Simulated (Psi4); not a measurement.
# AlF3 (SMILES F[Al](F)F): MP3/6-311+G(d,p)

Aim: the vertical singlet–triplet gap of AlF3 at MP3/6-311+G**, from 2 runs. 

The calculation is run with Psi4 1.11.

### Step 1. The structure to begin with

The species is AlF3 (4 atoms), meant as a singlet with charge 0. As SMILES, `F[Al](F)F`. The shape is that of a PBE0-D4/def2-TZVP optimisation.

Bond lengths: F1–Al2 1.629 Å, Al2–F3 1.629 Å, Al2–F4 1.629 Å. Angles: F1–Al2–F3 120.0°, F1–Al2–F4 120.0°, F3–Al2–F4 120.0°.

### Step 2. A single-point energy at MP3/6-311+G(d,p)

The input, run_ase.py:

```python
import numpy as np
from ase.calculators.psi4 import Psi4
from ase import Atoms

a = Atoms(['F', 'Al', 'F', 'F'], positions=[
    [0.859410, -0.722590, 1.180170],
    [0.000000, -0.000010, 0.000000],
    [-1.440740, -0.612530, -0.450110],
    [0.581330, 1.335130, -0.730040],
])
calc = Psi4(atoms=a, method='mp3', basis='6-311+G**', memory='2200MB', num_threads=1, charge=0, multiplicity=1, label='alf3')
calc.psi4.set_options({'puream': True, 'e_convergence': 1e-09, 'd_convergence': 1e-08, 'scf_type': 'pk', 'num_frozen_docc': 8, 'mp_type': 'conv'})
a.calc = calc

print(f'energy: {a.get_potential_energy():.6f} eV')
```

Run with:

```
python run_ase.py
```

alf3.dat:

```text
[...]
  Running in c1 symmetry.
[...]
  Nuclear repulsion =  159.600526153884999
[...]
  Multiplicity = 1
[...]
  Nalpha       = 20
  Nbeta        = 20
[...]
    Number of basis functions: 96
[...]
   @RHF iter   1:  -540.42166835216187   -1.33842e+00   6.77776e-03 DIIS/ADIIS
[...]
   @RHF iter  10:  -540.55331240131295   -1.70530e-12   2.14910e-09 DIIS
[...]
    Orbital Energies [Eh]
    ---------------------
    Doubly Occupied:
       1A    -58.571416     2A    -26.293016     3A    -26.293015
       4A    -26.293007     5A     -4.980423     6A     -3.298382
       7A     -3.297934     8A     -3.297934     9A     -1.589170
      10A     -1.576577    11A     -1.576576    12A     -0.741038
      13A     -0.698626    14A     -0.698625    15A     -0.673524
      16A     -0.665352    17A     -0.665352    18A     -0.654989
      19A     -0.654988    20A     -0.638081
[...]
  @RHF Final Energy:  -540.55331240131295
   => Energetics <=
    Nuclear Repulsion Energy =            159.6005261538849993
    One-Electron Energy =               -1073.9916296406861420
    Two-Electron Energy =                 373.8377910854881634
    Total Energy =                       -540.5533124013129509
[...]
 Multipole Moments:
 ------------------------------------------------------------------------------------
     Multipole            Electronic (a.u.)      Nuclear  (a.u.)        Total (a.u.)
 ------------------------------------------------------------------------------------
 L = 1.  Multiply by 2.5417464519 to convert [e a0] to [Debye]
 Dipole X            :         -0.0000003           -0.0000000           -0.0000003
 Dipole Y            :         -0.0000456           -0.0000037           -0.0000493
 Dipole Z            :         -0.0000227           -0.0000019           -0.0000245
 Magnitude           :                                                    0.0000551
[...]
	SCS-MP2 Total Energy (a.u.)        :  -541.21250377432671
	SOS-MP2 Total Energy (a.u.)        :  -541.19910451703629
[...]
	SOS-PI-MP2 Total Energy (a.u.)     :  -541.24878083363035
[...]
	MP2 Total Energy (a.u.)            :  -541.23930228890788
[...]
	SCS-MP3 Total Energy (a.u.)        :  -541.20784931629771
[...]
	MP3 Total Energy (a.u.)            :  -541.22068445679201
[...]
```

Standard output:

```text
energy: -14727.364969 eV
```

Run time: 23 s. Hardware: 1 thread of Intel Xeon at 2.50GHz (Skylake/Cascade Lake), shared host; peak memory 0.72 GiB.

### Step 3. The triplet, same level

The input, alf3.py:

```python
import psi4

psi4.set_memory('2200 MB')
psi4.set_num_threads(1)
psi4.core.set_output_file('run.log', False)

geom = psi4.geometry("""
0 3
F      0.859410    -0.722590     1.180170
Al     0.000000    -0.000010     0.000000
F     -1.440740    -0.612530    -0.450110
F      0.581330     1.335130    -0.730040
symmetry c1
""")

options = {'basis': '6-311+G**', 'reference': 'uhf', 'puream': True, 'e_convergence': 1e-09, 'd_convergence': 1e-08, 'scf_type': 'pk', 'num_frozen_docc': 8, 'maxiter': 100, 'mp_type': 'conv'}
psi4.set_options(options)

result = psi4.energy('mp3')
print(f'mp3 energy: {result:.10f} Eh')
```

Run with:

```
python alf3.py
```

run.log:

```text
[...]
  Running in c1 symmetry.
[...]
  Nuclear repulsion =  159.600526153884999
[...]
  Multiplicity = 3
[...]
  Nalpha       = 21
  Nbeta        = 19
[...]
    Number of basis functions: 96
[...]
   @UHF iter   1:  -540.10823580916190   -1.02499e+00   4.13077e-03 DIIS/ADIIS
[...]
   @UHF iter  18:  -540.17454131586237    1.13687e-12   6.04434e-09 DIIS
[...]
   @S^2 Observed:                2.062606344E+00
[...]
    Orbital Energies [Eh]
    ---------------------
    Alpha Occupied:
       1A    -58.565618     2A    -26.407277     3A    -26.407277
       4A    -26.407273     5A     -4.977684     6A     -3.292706
       7A     -3.292706     8A     -3.287105     9A     -1.705131
      10A     -1.695186    11A     -1.695185    12A     -0.834984
      13A     -0.814463    14A     -0.814462    15A     -0.791524
      16A     -0.791524    17A     -0.785478    18A     -0.763605
      19A     -0.747360    20A     -0.747359    21A     -0.210653
    Alpha Virtual:
      22A      0.014985    23A      0.052363    24A      0.052363
      25A      0.088827    26A      0.091321    27A      0.164829
[...]
  @UHF Final Energy:  -540.17454131586237
   => Energetics <=
    Nuclear Repulsion Energy =            159.6005261538849993
    One-Electron Energy =               -1071.6073023715625823
    Two-Electron Energy =                 371.8322349018152408
    Total Energy =                       -540.1745413158623705
  UHF NO Occupations:
  HONO-2 :   19  A 1.9851972
  HONO-1 :   20  A 1.0000000
[...]
 Multipole Moments:
 ------------------------------------------------------------------------------------
     Multipole            Electronic (a.u.)      Nuclear  (a.u.)        Total (a.u.)
 ------------------------------------------------------------------------------------
 L = 1.  Multiply by 2.5417464519 to convert [e a0] to [Debye]
 Dipole X            :         -0.0001326           -0.0000000           -0.0001326
 Dipole Y            :          0.0001769           -0.0000037            0.0001732
 Dipole Z            :          0.0002045           -0.0000019            0.0002026
 Magnitude           :                                                    0.0002977
[...]
	SCS-MP2 Total Energy (a.u.)        :  -540.85766500723150
	SOS-MP2 Total Energy (a.u.)        :  -540.84052134272292
[...]
	SOS-PI-MP2 Total Energy (a.u.)     :  -540.89175057555826
[...]
	MP2 Total Energy (a.u.)            :  -540.89195233624878
[...]
	SCS-MP3 Total Energy (a.u.)        :  -540.85172717249861
[...]
	MP3 Total Energy (a.u.)            :  -540.86820099731699
[...]
```

Standard output:

```text
mp3 energy: -540.8682009973 Eh
```

Run time: 43 s. Hardware: 1 thread of Intel Xeon at 2.50GHz (Skylake/Cascade Lake), shared host; peak memory 0.73 GiB.

### Step 4. Outcome

Level: MP3/6-311+G**, 8 core orbitals frozen.

| quantity | value |
| --- | --- |
| singlet: total energy | -541.22068 Eh |
| singlet: HOMO energy (Hartree–Fock orbitals) | -17.36 eV |
| singlet: LUMO energy (Hartree–Fock orbitals) | 0.61 eV |
| singlet: HOMO–LUMO gap (Hartree–Fock orbitals) | 17.97 eV |
| singlet: correlation energy (8 core orbitals frozen) | -667.4 mEh |
| triplet: total energy | -540.86820 Eh |
| triplet: HOMO energy (Hartree–Fock orbitals) (highest over α and β) | -5.73 eV |
| triplet: correlation energy (8 core orbitals frozen) | -693.7 mEh |
| triplet: ⟨S²⟩ of the reference determinant | 2.063 |
| vertical energy of the triplet above the singlet | 9.592 eV |

What this shows: At this shape the triplet lies 9.59 eV (925 kJ/mol) above the singlet.
